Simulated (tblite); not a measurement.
**A workflow on C2H5FOSi (SMILES CC1(F)O[SiH2]1)**

We compute energy and gradient (GFN1-xTB), then energy and gradient, then energy and forces of C2H5FOSi. The setting varied is the starting guess. Input form: an ASE script.

The results are computed with tblite 0.8.0.

6 further runs of the same task are left out: 6 set aside as unsound or not needed.

## Step 1: Starting point

C2H5FOSi has 10 atoms, charge 0, and is taken as a singlet. SMILES: `CC1(F)O[SiH2]1`. The shape is that of a GFN2-xTB optimisation.

Bond lengths: C1–C2 1.500 Å, C2–F3 1.372 Å, C2–O4 1.438 Å, C2–Si5 1.855 Å, O4–Si5 1.655 Å, C1–H6 1.086 Å, C1–H7 1.090 Å, C1–H8 1.088 Å, Si5–H9 1.446 Å, Si5–H10 1.443 Å. Some angles: C1–C2–F3 111.2°, C1–C2–O4 115.4°, C1–C2–Si5 129.6°, F3–C2–O4 110.2°, F3–C2–Si5 117.5°, O4–C2–Si5 58.7°, C2–O4–Si5 73.3°, C2–Si5–O4 48.0°, C2–C1–H6 109.5°, C2–C1–H7 110.0°.

## Step 2: Energy and gradient at GFN1-xTB (run 1)

script.py reads:

```python
"""GFN1-xTB energy and gradient with ASE"""
import json
import numpy as np
from ase import Atom, Atoms
from tblite.ase import TBLite
from ase.units import Hartree
from ase.units import Debye

mol = Atoms([
    Atom("C", (-0.779760, -1.153780, 0.225120)),
    Atom("C", (0.074020, -0.131880, -0.464630)),
    Atom("F", (0.122410, -0.357330, -1.816890)),
    Atom("O", (1.403900, 0.018160, 0.062100)),
    Atom("Si", (0.686040, 1.506840, 0.152000)),
    Atom("H", (-0.817680, -0.936680, 1.288240)),
    Atom("H", (-0.361620, -2.149380, 0.077860)),
    Atom("H", (-1.784780, -1.128310, -0.190170)),
    Atom("H", (0.302770, 1.877380, 1.496560)),
    Atom("H", (1.154700, 2.454970, -0.830190)),
])
start = mol.get_positions()

mol.calc = TBLite(method="GFN1-xTB", guess="sad")
print(f"E: {mol.get_potential_energy() / Hartree:.6f} Eh")
print(f"Dipole: {np.linalg.norm(mol.get_dipole_moment()) / Debye:.4f} D")
print("Charges:", np.round(mol.get_charges(), 4))
print("Forces (eV/angstrom):")
for a, F in zip(mol, mol.get_forces()):
    print(f"{a.symbol:<2} {F[0]:11.6f} {F[1]:11.6f} {F[2]:11.6f}")
json.dump(dict(energy=mol.get_potential_energy(), forces=mol.get_forces().tolist(), dipole=mol.get_dipole_moment().tolist(), charges=mol.get_charges().tolist(),
               symbols=mol.get_chemical_symbols(), start=start.tolist(), final=mol.positions.tolist()), open("results.json", "w"))
```

Started as:

```
$ python script.py
```

The program printed:

```text
------------------------------------------------------------
  cycle        total energy    energy error   density error
------------------------------------------------------------
      1     -18.43082595815  -1.8556093E+01   5.6829227E-01
      2     -18.63960173641  -2.0877578E-01   3.0774720E-01
      3     -18.64106221404  -1.4604776E-03   1.2397236E-01
      4     -18.64096616873   9.6045317E-05   1.1243818E-02
      5     -18.64118043717  -2.1426844E-04   4.5648497E-03
      6     -18.64122924781  -4.8810637E-05   1.1515262E-03
      7     -18.64123048080  -1.2329977E-06   1.6135991E-04
      8     -18.64123053401  -5.3206829E-08   3.9171246E-05
      9     -18.64123053517  -1.1602914E-09   2.7308194E-05
     10     -18.64123053717  -2.0018547E-09   7.4201472E-06
------------------------------------------------------------

 total:                                   0.005 sec
E: -18.641231 Eh
Dipole: 3.5929 D
Charges: [-0.1061  0.3548 -0.2905 -0.4347  0.3919  0.0414  0.0573  0.04   -0.0355
 -0.0184]
Forces (eV/angstrom):
C     0.143915   -0.494333   -0.163366
C    -1.334759    1.238944   -0.382005
F     0.064910   -0.265203    0.061098
O     1.221398    0.034644    0.548963
Si   -0.310364   -0.535406   -0.303327
H    -0.011659    0.026491    0.097357
H    -0.011942   -0.108191    0.047277
H    -0.023881    0.014041   -0.010268
H     0.204331    0.105951   -0.115373
H     0.058052   -0.016938    0.219644
```

Wall time 0.18 s (1 thread of Arm Neoverse V1, shared host).

## Step 3: Energy and gradient at GFN1-xTB (run 2)

xtb_job.py reads:

```python
import json
import numpy as np
from ase import Atom, Atoms
from tblite.ase import TBLite
from ase.units import Debye

atoms = Atoms([
    Atom("C", (-0.779760, -1.153780, 0.225120)),
    Atom("C", (0.074020, -0.131880, -0.464630)),
    Atom("F", (0.122410, -0.357330, -1.816890)),
    Atom("O", (1.403900, 0.018160, 0.062100)),
    Atom("Si", (0.686040, 1.506840, 0.152000)),
    Atom("H", (-0.817680, -0.936680, 1.288240)),
    Atom("H", (-0.361620, -2.149380, 0.077860)),
    Atom("H", (-1.784780, -1.128310, -0.190170)),
    Atom("H", (0.302770, 1.877380, 1.496560)),
    Atom("H", (1.154700, 2.454970, -0.830190)),
])
start = atoms.get_positions()

atoms.calc = TBLite(method="GFN1-xTB", guess="eeq")
print(f"E: {atoms.get_potential_energy():.6f} eV")
print(f"Dipole: {np.linalg.norm(atoms.get_dipole_moment()) / Debye:.4f} D")
print("Charges:", np.round(atoms.get_charges(), 4))
print("Forces (eV/angstrom):")
for a, F in zip(atoms, atoms.get_forces()):
    print(f"{a.symbol:<2} {F[0]:11.6f} {F[1]:11.6f} {F[2]:11.6f}")
json.dump(dict(energy=atoms.get_potential_energy(), forces=atoms.get_forces().tolist(), dipole=atoms.get_dipole_moment().tolist(), charges=atoms.get_charges().tolist(),
               symbols=atoms.get_chemical_symbols(), start=start.tolist(), final=atoms.positions.tolist()), open("results.json", "w"))
```

Started as:

```
$ python xtb_job.py
```

The program printed:

```text
------------------------------------------------------------
  cycle        total energy    energy error   density error
------------------------------------------------------------
      1     -18.57782437232  -1.8703092E+01   5.0560061E-01
      2     -18.63767737404  -5.9853002E-02   3.0473044E-01
      3     -18.63294734115   4.7300329E-03   9.0912610E-02
      4     -18.63987885007  -6.9315089E-03   2.1525998E-02
      5     -18.64116668246  -1.2878324E-03   6.6336468E-03
      6     -18.64123009258  -6.3410117E-05   8.5253529E-04
      7     -18.64123040115  -3.0857533E-07   2.7859717E-04
      8     -18.64123051277  -1.1161837E-07   9.3391140E-05
      9     -18.64123053722  -2.4447107E-08   6.6300891E-06
------------------------------------------------------------

 total:                                   0.004 sec
E: -507.253720 eV
Dipole: 3.5927 D
Charges: [-0.1061  0.3548 -0.2905 -0.4347  0.3919  0.0414  0.0573  0.04   -0.0355
 -0.0184]
Forces (eV/angstrom):
C     0.143902   -0.494328   -0.163353
C    -1.334735    1.238931   -0.382039
F     0.064909   -0.265196    0.061125
O     1.221357    0.034742    0.548963
Si   -0.310331   -0.535516   -0.303333
H    -0.011660    0.026490    0.097355
H    -0.011940   -0.108190    0.047275
H    -0.023887    0.014039   -0.010269
H     0.204331    0.105957   -0.115364
H     0.058055   -0.016930    0.219639
```

It took 0.18 s on 1 thread of Arm Neoverse V1, shared host.

## Step 4: Energy and forces at GFN1-xTB (run 3)

job.py reads:

```python
# GFN1-xTB energy and gradient with ASE
import json
import numpy as np
from ase import Atom, Atoms
from tblite.ase import TBLite
from ase.units import kJ, mol as mol_
from ase.units import Debye

atoms = Atoms([
    Atom("C", (-0.779760, -1.153780, 0.225120)),
    Atom("C", (0.074020, -0.131880, -0.464630)),
    Atom("F", (0.122410, -0.357330, -1.816890)),
    Atom("O", (1.403900, 0.018160, 0.062100)),
    Atom("Si", (0.686040, 1.506840, 0.152000)),
    Atom("H", (-0.817680, -0.936680, 1.288240)),
    Atom("H", (-0.361620, -2.149380, 0.077860)),
    Atom("H", (-1.784780, -1.128310, -0.190170)),
    Atom("H", (0.302770, 1.877380, 1.496560)),
    Atom("H", (1.154700, 2.454970, -0.830190)),
])
start = atoms.get_positions()

atoms.calc = TBLite(method="GFN1-xTB", guess="eeqbc")
print(f"Potential energy: {atoms.get_potential_energy() / (kJ / mol_):.6f} kJ/mol")
print(f"Dipole: {np.linalg.norm(atoms.get_dipole_moment()) / Debye:.4f} D")
print("Charges:", np.round(atoms.get_charges(), 4))
print("Forces (eV/angstrom):")
for a, F in zip(atoms, atoms.get_forces()):
    print(f"{a.symbol:<2} {F[0]:11.6f} {F[1]:11.6f} {F[2]:11.6f}")
json.dump(dict(energy=atoms.get_potential_energy(), forces=atoms.get_forces().tolist(), dipole=atoms.get_dipole_moment().tolist(), charges=atoms.get_charges().tolist(),
               symbols=atoms.get_chemical_symbols(), start=start.tolist(), final=atoms.positions.tolist()), open("results.json", "w"))
```

Started as:

```
$ python job.py
```

The program printed:

```text
------------------------------------------------------------
  cycle        total energy    energy error   density error
------------------------------------------------------------
      1     -18.57986437571  -1.8705132E+01   4.9835251E-01
      2     -18.63975359951  -5.9889224E-02   2.9681195E-01
      3     -18.64002447323  -2.7087372E-04   7.9873141E-02
      4     -18.64115101822  -1.1265450E-03   6.9687730E-03
      5     -18.64121780510  -6.6786884E-05   2.4099484E-03
      6     -18.64123013961  -1.2334512E-05   7.0808015E-04
      7     -18.64123045037  -3.1075508E-07   2.1210588E-04
      8     -18.64123052220  -7.1829014E-08   8.0671795E-05
      9     -18.64123053731  -1.5119436E-08   3.6198644E-06
------------------------------------------------------------

 total:                                   0.004 sec
Potential energy: -48942.544042 kJ/mol
Dipole: 3.5928 D
Charges: [-0.1061  0.3547 -0.2905 -0.4347  0.3919  0.0414  0.0573  0.04   -0.0355
 -0.0184]
Forces (eV/angstrom):
C     0.143903   -0.494341   -0.163363
C    -1.334763    1.238933   -0.382020
F     0.064911   -0.265199    0.061107
O     1.221387    0.034708    0.548967
Si   -0.310339   -0.535474   -0.303338
H    -0.011660    0.026493    0.097359
H    -0.011941   -0.108182    0.047276
H    -0.023881    0.014041   -0.010267
H     0.204329    0.105955   -0.115364
H     0.058053   -0.016934    0.219643
```

Wall time 0.18 s (1 thread of Arm Neoverse V1, shared host).

## Step 5: Summary of results

| quantity | value |
| --- | --- |
| run 1, GFN1-xTB: total energy | -18.64123 Eh |
| run 1, GFN1-xTB: dipole moment | 3.59 D |
| run 1, GFN1-xTB: largest force on an atom | 1.861 eV/Å |

**Reading.** The largest force (run 1, GFN1-xTB) is 1.86 eV/Å: the shape isn't a stationary point for this species at this level. The largest force (run 3, GFN1-xTB) is 1.86 eV/Å: the shape isn't a stationary point for this species at this level. The largest force (run 2, GFN1-xTB) is 1.86 eV/Å: the shape isn't a stationary point for this species at this level. Mulliken charges (run 2, GFN1-xTB) run from -0.43 on O4 to +0.39 on Si5.
